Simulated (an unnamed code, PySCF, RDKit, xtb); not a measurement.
**C4H9NSeSi: which of the isomers drawn lies lowest?**

A sample of isomers of C4H9NSeSi is drawn. Aim: find which of them has the lowest free energy at 298.15 K, then its properties. The sample is small against all isomers, and the most stable one of this formula need not be in it.

Plan: many cheap relaxations first (GFN2-xTB), then density-functional screening, relaxation at r2SCAN-D4/def2-SVP, vibrations (at GFN2-xTB) and a final energy. The numbers are computed, not measured.

1 further run of the same task is left out (set aside as unsound or not needed).

## 1. Candidates

Isomers were taken from a list of plausible structures; this is a sample, not all of them. That gives 11 candidates.

```
label                   SMILES     spin
 c061       C[Se]C1=C[SiH2]N1C  singlet
 c122      N[Si@@H]1CC=C[Se]C1  singlet
 c137         N#CCC[Se]C[SiH3]  singlet
 c189  CC[C@H](C#N)[SiH2][SeH]  singlet
 c190      C#CCN(C)[SiH2][SeH]  singlet
 c226   C[C@H](C#N)[Se]C[SiH3]  singlet
 c241     CC1=CCN[Si@@H]1[SeH]  singlet
 c372    C#C[Si@H]([SeH])N(C)C  singlet
 c700      N[Si@@H]1CCC=C[Se]1  singlet
 c789         N#CCCC[Se][SiH3]  singlet
 c935   C=C1CN(C)[Si@@H]1[SeH]  singlet
```

Candidates are built by distance geometry, with a force field where one applies, in up to four conformers (letters a to d).

Q: Predict the outcome of this search (final energies at CCSD(T)/def2-SVP + MP2/def2-TZVPP - MP2/def2-SVP).

| quantity | value |
| --- | --- |
| lowest structure found | N[Si@@H]1CCC=C[Se]1, singlet |
| next finalist | CC1=CCN[Si@@H]1[SeH], singlet, 2.1 kcal/mol higher in G |
| share at equilibrium, among the finalists | 97.1 % |
| dipole moment (PBE0/def2-SVPD) | 1.94 D |
| HOMO energy (PBE0/def2-SVPD) | -6.16 eV |
| LUMO energy (PBE0/def2-SVPD) | -0.21 eV |
| HOMO–LUMO gap (PBE0/def2-SVPD) | 5.95 eV |
| lowest excitation (TD-PBE0/def2-SVPD) | 4.90 eV (f = 0.055) |
| lowest triplet excitation, same level, Tamm-Dancoff | 3.71 eV |
| vertical ionisation energy | 7.96 eV |
| vertical electron affinity | -1.20 eV (unbound: the value depends on the basis) |
| vertical triplet less singlet | +3.71 eV |

The search ends on `N[Si@@H]1CCC=C[Se]1`. The margin, 2.1 kcal/mol, is modest. HF/STO-3G, r2SCAN-D4/def2-SVP, r2SCAN-D4/def2-SVP, relaxed and MP2/def2-SVP already put its bonding pattern lowest among the structures in one piece; GFN2-xTB and HF/def2-SVP favour the singlet CC1=CCN[Si@@H]1[SeH]. 5 minima inside the window were never screened. Lowest found is not proven lowest: the search is finite, and each finalist counts with one conformer. Only 11 drawn patterns were tried, so whole families of isomers are missing, and the result ranks this sample alone. The lowest isomer need not be the one that is made and kept in a bottle, which depends on barriers.

One program was a development build of the unnamed code.
